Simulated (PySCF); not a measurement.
# CuH₆S₆ (-3): ligand-field states, part 2 of 2

PySCF 2.14.0. Atoms count from 0.

## (6) Ligand-field states: state-averaged CASSCF (bond length × 1.02) in water

What the job is given:

```
{"job": {"kind": "lf", "basis": {"metal": "x2c-TZVPall", "ligand": "x2c-SVPall"}, "nevpt": true, "solvent": "water", "reuse": true}, "charge": -3, "metal": "Cu", "open_shell": "d8"}
Cu     0.000000     0.000000     0.000000
S      0.000000     0.000000     2.325600
H      1.320000     0.000000     2.575600
S      0.000000     0.000000    -2.325600
H     -1.320000     0.000000    -2.575600
S      2.325600     0.000000     0.000000
H      2.575600     1.320000     0.000000
S     -2.325600     0.000000     0.000000
H     -2.575600    -1.320000     0.000000
S      0.000000     2.325600     0.000000
H      0.000000     2.575600     1.320000
S     -0.000000    -2.325600     0.000000
H     -0.000000    -2.575600    -1.320000
```

Level: state-averaged CASSCF of the metal d shell, SC-NEVPT2 on the averaged canonical orbitals, state-interaction spin-orbit coupling.

The log of the run:

```text
basis functions 186, electrons 134, active (8e, 5o)
start from the orbitals of the previous structure
stage 1: DIIS on the effective Fock matrix, level shift 0.30
cycle   1  E = -4045.5666236866  dE = -4.046e+03  max|g| = 2.687e+00
cycle   2  E = -4047.4369433113  dE = -1.870e+00  max|g| = 3.467e-01
cycle   3  E = -4047.5333239001  dE = -9.638e-02  max|g| = 4.772e-01
cycle   4  E = -4047.5536826162  dE = -2.036e-02  max|g| = 8.481e-02
cycle   5  E = -4047.5674592138  dE = -1.378e-02  max|g| = 1.183e-01
cycle   6  E = -4047.5526315115  dE =  1.483e-02  max|g| = 2.302e-01
cycle   7  E = -4047.5074934916  dE =  4.514e-02  max|g| = 3.364e-01
cycle   8  E = -4047.4535969636  dE =  5.390e-02  max|g| = 4.364e-01
cycle   9  E = -4047.4489668523  dE =  4.630e-03  max|g| = 4.452e-01
cycle  10  E = -4047.4529683809  dE = -4.002e-03  max|g| = 4.432e-01
cycle  11  E = -4047.4428038563  dE =  1.016e-02  max|g| = 4.581e-01
cycle  12  E = -4047.4123949897  dE =  3.041e-02  max|g| = 5.049e-01
cycle  13  E = -4047.4260384298  dE = -1.364e-02  max|g| = 4.764e-01
cycle  14  E = -4047.4460277815  dE = -1.999e-02  max|g| = 4.471e-01
cycle  15  E = -4047.5170963989  dE = -7.107e-02  max|g| = 3.321e-01
stage 2: quasi-Newton rotations from the point of smallest gradient
cycle  17  E = -4047.6087628895  dE = -5.508e-02  max|g| = 1.513e-01
cycle  18  E = -4047.6398800129  dE = -3.112e-02  max|g| = 7.960e-02
cycle  20  E = -4047.6426503176  dE = -2.770e-03  max|g| = 1.505e-01
cycle  21  E = -4047.6526406956  dE = -9.990e-03  max|g| = 2.466e-02
cycle  22  E = -4047.6532698886  dE = -6.292e-04  max|g| = 3.756e-03
cycle  23  E = -4047.6533681540  dE = -9.827e-05  max|g| = 2.104e-03
cycle  24  E = -4047.6533949715  dE = -2.682e-05  max|g| = 8.202e-04
cycle  25  E = -4047.6533964824  dE = -1.511e-06  max|g| = 2.014e-04
cycle  26  E = -4047.6533967947  dE = -3.123e-07  max|g| = 1.080e-04
cycle  27  E = -4047.6533968148  dE = -2.003e-08  max|g| = 2.368e-05
cycle  28  E = -4047.6533968202  dE = -5.423e-09  max|g| = 1.123e-05
cycle  29  E = -4047.6533968206  dE = -4.388e-10  max|g| = 5.487e-06
converged average energy = -4047.6533968206

 mult deg   label        CASSCF/cm-1   NEVPT2/cm-1
   3   1   3Ag                 0.0           0.0
   1   2   1Eg             11957.3       10401.2
   1   1   1Ag             21144.2       20696.4
   3   1   3Ag              8355.5       37543.3
   3   2   3Eg              8288.7       37545.2
   3   1   3Ag             16377.3       47624.6
   3   2   3Eg             16659.7       48050.9
   1   1   1Ag             22240.9       48858.8
   1   2   1Eg             22084.1       48914.6
   1   1   1Ag             26943.9       52637.6
   1   2   1Eg             26896.8       52641.6
   3   2   3Eg             32520.7       71460.3
   3   1   3Ag             33047.0       72001.7
   1   1   1Ag             46975.9       87711.7
   1   2   1Eg             46904.3       87892.0
   1   2   1Eg             47195.2       87893.0
   1   1   1Ag             75738.0       99804.0

spin-orbit levels / cm-1
      0.00  x1  3Ag 1.00
      0.29  x2  3Ag 1.00
  10388.88  x2  1Eg 1.00
  20697.97  x1  1Ag 1.00
  37292.27  x2  3Eg 0.67 3Ag 0.32
  37318.41  x2  3Eg 0.81 3Ag 0.18
  37326.06  x1  3Ag 0.67 3Eg 0.33
  37740.36  x2  3Eg 0.50 3Ag 0.49
  37748.85  x1  3Eg 0.99
  37986.45  x1  3Eg 0.67 3Ag 0.33
  47447.60  x1  3Ag 0.66 3Eg 0.33
  47573.06  x2  3Ag 0.81 3Eg 0.17
  47865.99  x1  3Eg 0.99
  48105.25  x1  3Eg 0.67 3Ag 0.33
  48209.06  x2  3Eg 0.82 3Ag 0.16
  48331.80  x2  3Eg 0.97
  48878.86  x1  1Ag 0.99
  48933.10  x2  1Eg 0.98
  52729.52  x1  1Ag 0.99
  52732.55  x2  1Eg 0.99
  71467.39  x1  3Eg 0.99
  71507.49  x1  3Eg 1.00
  71517.24  x2  3Eg 1.00
  71543.06  x2  3Eg 1.00
  72047.54  x1  3Ag 0.99
  72060.64  x2  3Ag 1.00
  87782.92  x1  1Ag 1.00
  87957.17  x2  1Eg 0.85 1Eg 0.15
  87962.48  x2  1Eg 0.85 1Eg 0.15
  99934.65  x1  1Ag 1.00
```

It took 20 s on 1 thread of Arm Neoverse V2, shared host; peak memory 0.52 GiB.

Warnings kept with the result: strongly covalent, metal-shell active space is small for this complex.

Key values:

```
             quantity     value
spin-orbit constant ζ  721 cm⁻¹
```

Powder susceptibility:

```
T (K)  χT (cm³ K/mol)  μ(eff)
    2           1.052    2.90
   20           1.055    2.90
  100           1.058    2.91
  300           1.063    2.92
```

## (7) Ligand-field states: state-averaged CASSCF (bond length × 1.05) in water

What the job is given:

```
{"job": {"kind": "lf", "basis": {"metal": "x2c-TZVPall", "ligand": "x2c-SVPall"}, "nevpt": true, "solvent": "water", "reuse": true}, "charge": -3, "metal": "Cu", "open_shell": "d8"}
Cu     0.000000     0.000000     0.000000
S      0.000000     0.000000     2.394000
H      1.320000     0.000000     2.644000
S      0.000000     0.000000    -2.394000
H     -1.320000     0.000000    -2.644000
S      2.394000     0.000000     0.000000
H      2.644000     1.320000     0.000000
S     -2.394000     0.000000     0.000000
H     -2.644000    -1.320000     0.000000
S      0.000000     2.394000     0.000000
H      0.000000     2.644000     1.320000
S     -0.000000    -2.394000     0.000000
H     -0.000000    -2.644000    -1.320000
```

With the program's defaults for keys left out, this is: state-averaged CASSCF of the metal d shell, SC-NEVPT2 on the averaged canonical orbitals, state-interaction spin-orbit coupling.

The log of the run:

```text
basis functions 186, electrons 134, active (8e, 5o)
start from the orbitals of the previous structure
stage 1: DIIS on the effective Fock matrix, level shift 0.30
cycle   1  E = -4046.7741915221  dE = -4.047e+03  max|g| = 1.872e+00
cycle   2  E = -4047.6234838826  dE = -8.493e-01  max|g| = 1.874e-01
cycle   3  E = -4047.4992145727  dE =  1.243e-01  max|g| = 2.416e-01
cycle   4  E = -4047.5268412784  dE = -2.763e-02  max|g| = 1.197e-01
cycle   5  E = -4047.6032300869  dE = -7.639e-02  max|g| = 2.014e-01
cycle   6  E = -4047.4561671363  dE =  1.471e-01  max|g| = 4.712e-01
cycle   7  E = -4047.4056677646  dE =  5.050e-02  max|g| = 5.506e-01
cycle   8  E = -4047.3968723676  dE =  8.795e-03  max|g| = 4.966e-01
cycle   9  E = -4047.3896524370  dE =  7.220e-03  max|g| = 4.679e-01
cycle  10  E = -4047.3588764307  dE =  3.078e-02  max|g| = 4.621e-01
cycle  11  E = -4047.3681337748  dE = -9.257e-03  max|g| = 4.415e-01
cycle  12  E = -4047.3691042253  dE = -9.705e-04  max|g| = 4.380e-01
cycle  13  E = -4047.3615796169  dE =  7.525e-03  max|g| = 4.319e-01
cycle  14  E = -4047.3636793256  dE = -2.100e-03  max|g| = 4.327e-01
cycle  15  E = -4047.3807829954  dE = -1.710e-02  max|g| = 4.051e-01
stage 2: quasi-Newton rotations from the point of smallest gradient
cycle  17  E = -4047.6040275976  dE = -7.719e-02  max|g| = 2.047e-01
cycle  18  E = -4047.6710863090  dE = -6.706e-02  max|g| = 4.364e-02
cycle  20  E = -4047.6818940360  dE = -1.081e-02  max|g| = 1.323e-02
cycle  21  E = -4047.6844804112  dE = -2.586e-03  max|g| = 1.922e-02
cycle  22  E = -4047.6847292695  dE = -2.489e-04  max|g| = 2.233e-02
cycle  23  E = -4047.6850200982  dE = -2.908e-04  max|g| = 2.306e-03
cycle  24  E = -4047.6850450432  dE = -2.494e-05  max|g| = 1.287e-03
cycle  25  E = -4047.6850507380  dE = -5.695e-06  max|g| = 4.928e-04
cycle  26  E = -4047.6850519535  dE = -1.215e-06  max|g| = 1.757e-04
cycle  27  E = -4047.6850521785  dE = -2.251e-07  max|g| = 6.855e-05
cycle  28  E = -4047.6850522245  dE = -4.600e-08  max|g| = 2.935e-05
cycle  29  E = -4047.6850522293  dE = -4.733e-09  max|g| = 8.138e-06
converged average energy = -4047.6850522293

 mult deg   label        CASSCF/cm-1   NEVPT2/cm-1
   3   1   3Ag                 0.0           0.0
   1   2   1Eg             12080.1       10729.0
   1   1   1Ag             21143.6       21809.8
   3   2   3Eg              6229.5       36145.0
   3   1   3Ag              6292.6       36151.6
   3   1   3Ag             13941.3       46826.3
   3   2   3Eg             14233.8       47307.1
   1   1   1Ag             20410.0       47381.5
   1   2   1Eg             20271.1       47772.7
   1   2   1Eg             25180.3       51508.6
   1   1   1Ag             25227.7       51514.0
   3   2   3Eg             29252.9       68163.8
   3   1   3Ag             29790.5       68794.3
   1   1   1Ag             43524.6       85264.8
   1   2   1Eg             43410.6       85370.4
   1   2   1Eg             43752.5       85468.2
   1   1   1Ag             73039.0       97123.4

spin-orbit levels / cm-1
      0.00  x1  3Ag 1.00
      0.39  x2  3Ag 1.00
  10715.10  x2  1Eg 1.00
  21811.46  x1  1Ag 1.00
  35894.91  x2  3Eg 0.73 3Ag 0.26
  35918.89  x2  3Eg 0.77 3Ag 0.23
  35931.18  x1  3Ag 0.67 3Eg 0.33
  36348.42  x2  3Ag 0.50 3Eg 0.49
  36353.24  x1  3Eg 0.99
  36595.36  x1  3Eg 0.67 3Ag 0.33
  46573.50  x1  3Ag 0.61 3Eg 0.37
  46740.55  x2  3Ag 0.80 3Eg 0.19
  47060.81  x1  3Eg 0.98
  47339.91  x1  1Ag 0.40 3Eg 0.31 3Ag 0.29
  47445.36  x1  1Ag 0.58 3Eg 0.32 3Ag 0.10
  47503.33  x2  3Eg 0.80 3Ag 0.18
  47648.90  x2  3Eg 0.99
  47779.40  x2  1Eg 0.98
  51609.04  x2  1Eg 0.99
  51616.15  x1  1Ag 0.99
  68194.86  x2  3Eg 1.00
  68227.62  x2  3Eg 0.99
  68229.64  x1  3Eg 0.99
  68266.48  x1  3Eg 1.00
  68844.97  x1  3Ag 0.99
  68861.02  x2  3Ag 0.99
  85337.05  x1  1Ag 1.00
  85439.15  x2  1Eg 1.00
  85538.24  x2  1Eg 1.00
  97259.28  x1  1Ag 1.00
```

Run time: 20 s. Hardware: 1 thread of Arm Neoverse V2, shared host; peak memory 0.52 GiB.

Warnings kept with the result: strongly covalent, metal-shell active space is small for this complex.

From this job:

```
             quantity     value
spin-orbit constant ζ  729 cm⁻¹
```

Powder susceptibility:

```
T (K)  χT (cm³ K/mol)  μ(eff)
    2           1.054    2.90
   20           1.059    2.91
  100           1.062    2.91
  300           1.068    2.92
```

## (8) Ligand-field states: state-averaged CASSCF (bond length × 1.09) in water

What the job is given:

```
{"job": {"kind": "lf", "basis": {"metal": "x2c-TZVPall", "ligand": "x2c-SVPall"}, "nevpt": true, "solvent": "water", "reuse": true}, "charge": -3, "metal": "Cu", "open_shell": "d8"}
Cu     0.000000     0.000000     0.000000
S      0.000000     0.000000     2.485200
H      1.320000     0.000000     2.735200
S      0.000000     0.000000    -2.485200
H     -1.320000     0.000000    -2.735200
S      2.485200     0.000000     0.000000
H      2.735200     1.320000     0.000000
S     -2.485200     0.000000     0.000000
H     -2.735200    -1.320000     0.000000
S      0.000000     2.485200     0.000000
H      0.000000     2.735200     1.320000
S     -0.000000    -2.485200     0.000000
H     -0.000000    -2.735200    -1.320000
```

Method: state-averaged CASSCF of the metal d shell, SC-NEVPT2 on the averaged canonical orbitals, state-interaction spin-orbit coupling.

The log of the run:

```text
basis functions 186, electrons 134, active (8e, 5o)
start from the orbitals of the previous structure
stage 1: DIIS on the effective Fock matrix, level shift 0.30
cycle   1  E = -4046.5294683852  dE = -4.047e+03  max|g| = 2.096e+00
cycle   2  E = -4047.6151514935  dE = -1.086e+00  max|g| = 2.686e-01
cycle   3  E = -4047.5923662854  dE =  2.279e-02  max|g| = 1.554e-01
cycle   4  E = -4047.5249435862  dE =  6.742e-02  max|g| = 9.393e-02
cycle   5  E = -4047.5050524477  dE =  1.989e-02  max|g| = 1.518e-01
cycle   6  E = -4047.4562396959  dE =  4.881e-02  max|g| = 3.090e-01
cycle   7  E = -4047.3910446717  dE =  6.520e-02  max|g| = 4.609e-01
cycle   8  E = -4047.3682826346  dE =  2.276e-02  max|g| = 5.265e-01
cycle   9  E = -4047.3783187152  dE = -1.004e-02  max|g| = 5.442e-01
cycle  10  E = -4047.3777236566  dE =  5.951e-04  max|g| = 5.606e-01
cycle  11  E = -4047.3633578936  dE =  1.437e-02  max|g| = 5.833e-01
cycle  12  E = -4047.3512883306  dE =  1.207e-02  max|g| = 5.974e-01
cycle  13  E = -4047.3367526166  dE =  1.454e-02  max|g| = 6.101e-01
cycle  14  E = -4047.3161630213  dE =  2.059e-02  max|g| = 6.318e-01
cycle  15  E = -4047.3177504775  dE = -1.587e-03  max|g| = 6.110e-01
stage 2: quasi-Newton rotations from the point of smallest gradient
cycle  17  E = -4047.5541239990  dE = -2.918e-02  max|g| = 4.049e-02
cycle  18  E = -4047.5686050477  dE = -1.448e-02  max|g| = 3.241e-02
cycle  19  E = -4047.5794040258  dE = -1.080e-02  max|g| = 4.419e-02
cycle  21  E = -4047.5957697967  dE = -1.637e-02  max|g| = 9.565e-02
cycle  22  E = -4047.6498252252  dE = -5.406e-02  max|g| = 1.496e-01
cycle  23  E = -4047.6679810708  dE = -1.816e-02  max|g| = 9.090e-02
cycle  25  E = -4047.7015017281  dE = -3.352e-02  max|g| = 1.670e-02
cycle  26  E = -4047.7048862636  dE = -3.385e-03  max|g| = 1.192e-02
cycle  27  E = -4047.7061485192  dE = -1.262e-03  max|g| = 5.298e-03
cycle  28  E = -4047.7065868000  dE = -4.383e-04  max|g| = 1.447e-02
cycle  29  E = -4047.7066618274  dE = -7.503e-05  max|g| = 9.050e-03
cycle  30  E = -4047.7067301393  dE = -6.831e-05  max|g| = 9.845e-04
cycle  31  E = -4047.7067373899  dE = -7.251e-06  max|g| = 7.660e-04
cycle  32  E = -4047.7067404055  dE = -3.016e-06  max|g| = 2.608e-04
cycle  33  E = -4047.7067406945  dE = -2.890e-07  max|g| = 1.061e-04
cycle  34  E = -4047.7067407889  dE = -9.438e-08  max|g| = 3.877e-05
cycle  35  E = -4047.7067407966  dE = -7.715e-09  max|g| = 1.420e-05
cycle  36  E = -4047.7067407982  dE = -1.601e-09  max|g| = 4.037e-06
converged average energy = -4047.7067407982

 mult deg   label        CASSCF/cm-1   NEVPT2/cm-1
   3   1   3Ag                 0.0           0.0
   1   2   1Eg             12004.6       10927.4
   1   1   1Ag             20771.4       21901.4
   3   2   3Eg              3776.7       35344.1
   3   1   3Ag              3837.3       35351.6
   3   1   3Ag             10990.0       46549.7
   1   2   1Eg             17885.6       47025.4
   3   2   3Eg             11290.1       47090.1
   1   1   1Ag             18036.5       47105.4
   1   2   1Eg             22846.9       50680.5
   1   1   1Ag             22894.9       50684.4
   3   2   3Eg             25692.9       65600.7
   3   1   3Ag             26240.8       66316.6
   1   1   1Ag             39736.2       83491.3
   1   2   1Eg             39598.3       83502.2
   1   2   1Eg             39973.6       83708.8
   1   1   1Ag             69899.0       93531.4

spin-orbit levels / cm-1
      0.00  x1  3Ag 1.00
      0.20  x2  3Ag 1.00
  10912.08  x2  1Eg 1.00
  21904.21  x1  1Ag 1.00
  35093.95  x2  3Eg 0.74 3Ag 0.25
  35116.53  x2  3Eg 0.75 3Ag 0.24
  35129.90  x1  3Ag 0.67 3Eg 0.33
  35550.11  x2  3Ag 0.50 3Eg 0.49
  35555.69  x1  3Eg 0.99
  35799.10  x1  3Eg 0.67 3Ag 0.33
  46249.36  x1  3Ag 0.62 3Eg 0.38
  46431.08  x2  3Ag 0.79 3Eg 0.20
  46783.60  x1  3Eg 0.98
  47019.43  x2  1Eg 0.99
  47097.24  x1  1Ag 0.89 3Eg 0.07
  47186.39  x1  3Eg 0.55 3Ag 0.35 1Ag 0.10
  47315.36  x2  3Eg 0.79 3Ag 0.20
  47485.97  x2  3Eg 0.98
  50792.82  x2  1Eg 0.98
  50799.89  x1  1Ag 0.98
  65591.76  x2  3Eg 1.00
  65657.60  x2  3Eg 0.98
  65703.15  x1  3Eg 0.98
  65751.18  x1  3Eg 1.00
  66382.50  x1  3Ag 0.98
  66393.41  x2  3Ag 0.98
  83563.24  x1  1Ag 1.00
  83572.48  x2  1Eg 1.00
  83778.78  x2  1Eg 1.00
  93675.81  x1  1Ag 1.00
```

Wall time 23 s (1 thread of Arm Neoverse V2, shared host); peak memory 0.63 GiB.

Warnings kept with the result: strongly covalent, metal-shell active space is small for this complex.

From this job:

```
             quantity     value
spin-orbit constant ζ  733 cm⁻¹
```

Powder susceptibility:

```
T (K)  χT (cm³ K/mol)  μ(eff)
    2           1.060    2.91
   20           1.062    2.91
  100           1.064    2.92
  300           1.071    2.93
```

## (9) The runs side by side

From the NEVPT2 states (cm⁻¹; the spread is that of the fitted one-electron ligand-field levels):

```
step             setting  ground state    next state  orbital spread  Racah B    ζ  μ(eff), 300 K
   2            as given           3Ag  1Eg at 10105           31591     1493  713           2.91
   4  bond length × 0.95           3Ag   1Eg at 9080           36703     1276  680           2.90
   5  bond length × 0.98           3Ag   1Eg at 9744           33627     1424  703           2.90
   6  bond length × 1.02           3Ag  1Eg at 10401           29766     1540  721           2.92
   7  bond length × 1.05           3Ag  1Eg at 10729           27545     1577  729           2.92
   8  bond length × 1.09           3Ag  1Eg at 10927           25771     1590  733           2.93
```

## (10) What came out

The summary covers parts 1 to 2.

| quantity | value |
| --- | --- |
| spin-orbit constant ζ (step 2, state-averaged CASSCF in water) | 713 cm⁻¹ |
| ground multiplicity, μ(eff) at 300 K (step 2, 6 donors at 2.28 Å) | 3, 2.91 μB |
| ground multiplicity, μ(eff) at 300 K (step 4, 6 donors at 2.17 Å) | 3, 2.90 μB |
| ground multiplicity, μ(eff) at 300 K (step 5, 6 donors at 2.23 Å) | 3, 2.90 μB |
| ground multiplicity, μ(eff) at 300 K (step 6, 6 donors at 2.33 Å) | 3, 2.92 μB |
| ground multiplicity, μ(eff) at 300 K (step 7, 6 donors at 2.39 Å) | 3, 2.92 μB |
| ground multiplicity, μ(eff) at 300 K (step 8, 6 donors at 2.49 Å) | 3, 2.93 μB |

In words: In step 2, χT goes from 1.05 at 2 K to 1.06 cm³ K/mol at 300 K: nearly flat, so one level governs the whole range. Step 3 is set aside: its active space failed the test for the metal's shell. The spread of the ligand-field levels runs from 25771 cm⁻¹ (bond length × 1.09) to 36703 cm⁻¹ (bond length × 0.95); μ(eff) at 300 K: 2.90 to 2.93 μB. The bonding is strongly covalent, and an active space of the metal's shell alone is small for it, so these values are rough.
